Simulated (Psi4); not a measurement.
# B3LYP/def2-SVP run of GaSiH4F (SMILES [F][GaH][SiH3])

What is the vertical ionisation energy of GaSiH4F at B3LYP/def2-SVP? 

The results are computed with Psi4 1.11.

### 1 The system as given

The species is GaSiH4F (7 atoms), meant as a singlet with charge 0. SMILES: `[F][GaH][SiH3]`. The coordinates come from a PBE0-D4/def2-TZVP relaxation.

Bond lengths: F1–Ga2 1.766 Å, Ga2–Si3 2.406 Å, Ga2–H4 1.565 Å, Si3–H5 1.487 Å, Si3–H6 1.487 Å, Si3–H7 1.487 Å. Angles: F1–Ga2–Si3 112.7°, F1–Ga2–H4 112.3°, Si3–Ga2–H4 135.0°, Ga2–Si3–H5 109.4°, Ga2–Si3–H6 111.2°, Ga2–Si3–H7 109.6°, H5–Si3–H6 108.8°, H5–Si3–H7 108.9°, H6–Si3–H7 108.9°.

### 2 Energy and forces at B3LYP/def2-SVP

The input, calc.inp:

```
memory 1600 MB

molecule {
  0 1
  F
  Ga 1 R2
  Si 2 R3 1 A3
  H 2 R4 1 A4 3 D4
  H 3 R5 2 A5 4 D5
  H 3 R6 5 A6 2 D6
  H 3 R7 6 A7 5 D7

  R2 = 1.76606
  R3 = 2.406074
  A3 = 112.74047
  R4 = 1.564914
  A4 = 112.29019
  D4 = 179.86453
  R5 = 1.487412
  A5 = 109.39254
  D5 = -117.29049
  R6 = 1.48708
  A6 = 108.78138
  D6 = -121.6556
  R7 = 1.48697
  A7 = 108.90609
  D7 = 118.52527
  symmetry c1
  no_reorient
  no_com
}

set {
  basis                def2-SVP
  puream               true
  e_convergence        1e-09
  d_convergence        1e-08
  scf_type             pk
  dft_radial_points    99
  dft_spherical_points 590
}

E = gradient('b3lyp')
print_variables()
```

Started as:

```sh
$ psi4 -n 1 calc.inp calc.out
```

calc.out:

```text
[...]
  Running in c1 symmetry.
[...]
  Nuclear repulsion =  246.997160767148955
[...]
  Multiplicity = 1
[...]
  Nalpha       = 29
  Nbeta        = 29
[...]
    Number of basis functions: 84
[...]
   @RKS iter   1: -2314.58791294405000   -2.04117e+00   2.96195e-02 DIIS/ADIIS
[...]
   @RKS iter  12: -2316.27762424055527   -1.04592e-11   9.81125e-09 DIIS
[...]
    Orbital Energies [Eh]
    ---------------------
    Doubly Occupied:
       1A   -372.543660     2A    -66.119939     3A    -45.927708
       4A    -40.694557     5A    -40.690459     6A    -40.690258
       7A    -24.629304     8A     -5.518931     9A     -5.291993
      10A     -3.810468    11A     -3.800788    12A     -3.798911
      13A     -3.653593    14A     -3.653214    15A     -3.653182
      16A     -1.093609    17A     -0.859968    18A     -0.858409
      19A     -0.856075    20A     -0.851674    21A     -0.847130
      22A     -0.553166    23A     -0.459778    24A     -0.382012
      25A     -0.373892    26A     -0.364796    27A     -0.362534
      28A     -0.357536    29A     -0.285235
[...]
  @RKS Final Energy: -2316.27762424055527
   => Energetics <=
    Nuclear Repulsion Energy =            246.9971607671489551
    One-Electron Energy =               -3719.1625089749591098
    Two-Electron Energy =                1242.8473154727357723
    DFT Exchange-Correlation Energy =     -86.9595915054811144
    Empirical Dispersion Energy =           0.0000000000000000
    VV10 Nonlocal Energy =                  0.0000000000000000
    Total Energy =                      -2316.2776242405552694
[...]
 Multipole Moments:
 ------------------------------------------------------------------------------------
     Multipole            Electronic (a.u.)      Nuclear  (a.u.)        Total (a.u.)
 ------------------------------------------------------------------------------------
 L = 1.  Multiply by 2.5417464519 to convert [e a0] to [Debye]
 Dipole X            :         -0.0122219            0.0106608           -0.0015611
 Dipole Y            :          8.2681648           -8.3971058           -0.1289409
 Dipole Z            :         -4.4473876            5.2781233            0.8307358
 Magnitude           :                                                    0.8406843
[...]
  -Total Gradient:
     Atom            X                  Y                   Z
    ------   -----------------  -----------------  -----------------
       1       -0.000001529641    -0.000820148826     0.003059600410
       2        0.000001224544     0.000343240323    -0.001361704931
       3        0.000006253401     0.000168956110    -0.000597092761
       4       -0.000000691118    -0.002174605153    -0.000395341688
       5       -0.001657025739     0.001117524766     0.000557792798
       6        0.000090760955     0.000107181964    -0.002058676980
       7        0.001562812743     0.001190420915     0.000697009382
[...]
```

It took 12 s on 1 thread of Intel Xeon 6975P-C (Granite Rapids), shared host; peak memory 1 GiB.

### 3 The doublet cation: a single-point energy at UB3LYP/def2-SVP

The input, calc.py:

```python
import psi4

psi4.set_memory('1600 MB')
psi4.set_num_threads(1)
psi4.set_output_file('run.log', False)

geom = psi4.geometry("""
1 2
F      0.43766057    -4.06687959     2.53639040
Ga     0.03609377    -0.75589045     2.41752663
Si    -0.05612487     0.85188854    -1.83454612
H     -0.18311446     0.44484153     5.11114225
H     -2.26030142    -0.23753857    -3.19666071
H     -0.27287645     3.65359649    -1.85760078
H      2.29866286     0.10979309    -3.17625167
units au
symmetry c1
no_reorient
no_com
""")

psi4.set_options({
    'reference': 'uks',
    'puream': True,
    'e_convergence': 1e-09,
    'd_convergence': 1e-08,
    'scf_type': 'pk',
    'dft_radial_points': 99,
    'dft_spherical_points': 590,
    'maxiter': 100,
})

E = psi4.energy("b3lyp/def2-SVP")
print(f'total energy {E:.8f} hartree = {E * 27.211386:.5f} eV')
```

Started as:

```sh
$ python calc.py
```

run.log:

```text
[...]
  Running in c1 symmetry.
[...]
  Nuclear repulsion =  246.997178774620238
[...]
  Multiplicity = 2
[...]
  Nalpha       = 29
  Nbeta        = 28
[...]
    Number of basis functions: 84
[...]
   @UKS iter   1: -2314.31730980335078   -1.77057e+00   2.93253e-02 ADIIS/DIIS
[...]
   @UKS iter  16: -2315.90523630312509   -9.09495e-13   6.19482e-09 DIIS
[...]
   @S^2 Observed:                7.583415829E-01
[...]
    Orbital Energies [Eh]
    ---------------------
    Alpha Occupied:
       1A   -372.808122     2A    -66.363015     3A    -46.191532
       4A    -40.957565     5A    -40.955551     6A    -40.954028
       7A    -24.873978     8A     -5.782799     9A     -5.535230
      10A     -4.071513    11A     -4.067312    12A     -4.062895
      13A     -3.901953    14A     -3.894072    15A     -3.893984
      16A     -1.332222    17A     -1.124120    18A     -1.121079
      19A     -1.118093    20A     -1.117690    21A     -1.109496
      22A     -0.790903    23A     -0.702118    24A     -0.628765
      25A     -0.604625    26A     -0.601568    27A     -0.577963
      28A     -0.574574    29A     -0.549806
    Alpha Virtual:
[...]
  @UKS Final Energy: -2315.90523630312509
   => Energetics <=
    Nuclear Repulsion Energy =            246.9971787746202381
    One-Electron Energy =               -3704.7415759438476925
    Two-Electron Energy =                1228.5295123033101845
    DFT Exchange-Correlation Energy =     -86.6903514372077950
    Empirical Dispersion Energy =           0.0000000000000000
    VV10 Nonlocal Energy =                  0.0000000000000000
    Total Energy =                      -2315.9052363031250934
[...]
 Multipole Moments:
 ------------------------------------------------------------------------------------
     Multipole            Electronic (a.u.)      Nuclear  (a.u.)        Total (a.u.)
 ------------------------------------------------------------------------------------
 L = 1.  Multiply by 2.5417464519 to convert [e a0] to [Debye]
 Dipole X            :         -3.9620917            3.8544744           -0.1076173
 Dipole Y            :         44.9079819          -44.1373882            0.7705937
 Dipole Z            :        -68.3067727           68.9678225            0.6610498
 Magnitude           :                                                    1.0209716
[...]
```

The script printed:

```text
total energy -2315.90523630 hartree = -63018.99132 eV
```

Run time: 17 s. Hardware: 1 thread of Intel Xeon 6975P-C (Granite Rapids), shared host; peak memory 1 GiB.

### 4 Summary of results

Level: B3LYP/def2-SVP.

| quantity | value |
| --- | --- |
| singlet GaSiH4F: total energy | -2316.27762 Eh |
| singlet GaSiH4F: dipole moment | 2.14 D |
| singlet GaSiH4F: HOMO energy | -7.76 eV |
| singlet GaSiH4F: LUMO energy | -2.09 eV |
| singlet GaSiH4F: HOMO–LUMO gap | 5.67 eV |
| singlet GaSiH4F: largest force on an atom | 0.163 eV/Å |
| doublet cation: total energy | -2315.90524 Eh |
| doublet cation: HOMO energy (highest over α and β) | -14.96 eV |
| doublet cation: LUMO energy (lowest over α and β) | -12.49 eV |
| doublet cation: ⟨S²⟩ | 0.758 |
| vertical ionisation energy (to the doublet cation) | 10.133 eV |

Removing an electron at fixed nuclei costs 10.13 eV (234 kcal/mol). The negative HOMO energy of the first species, 7.76 eV, lies 2.37 eV below that difference.
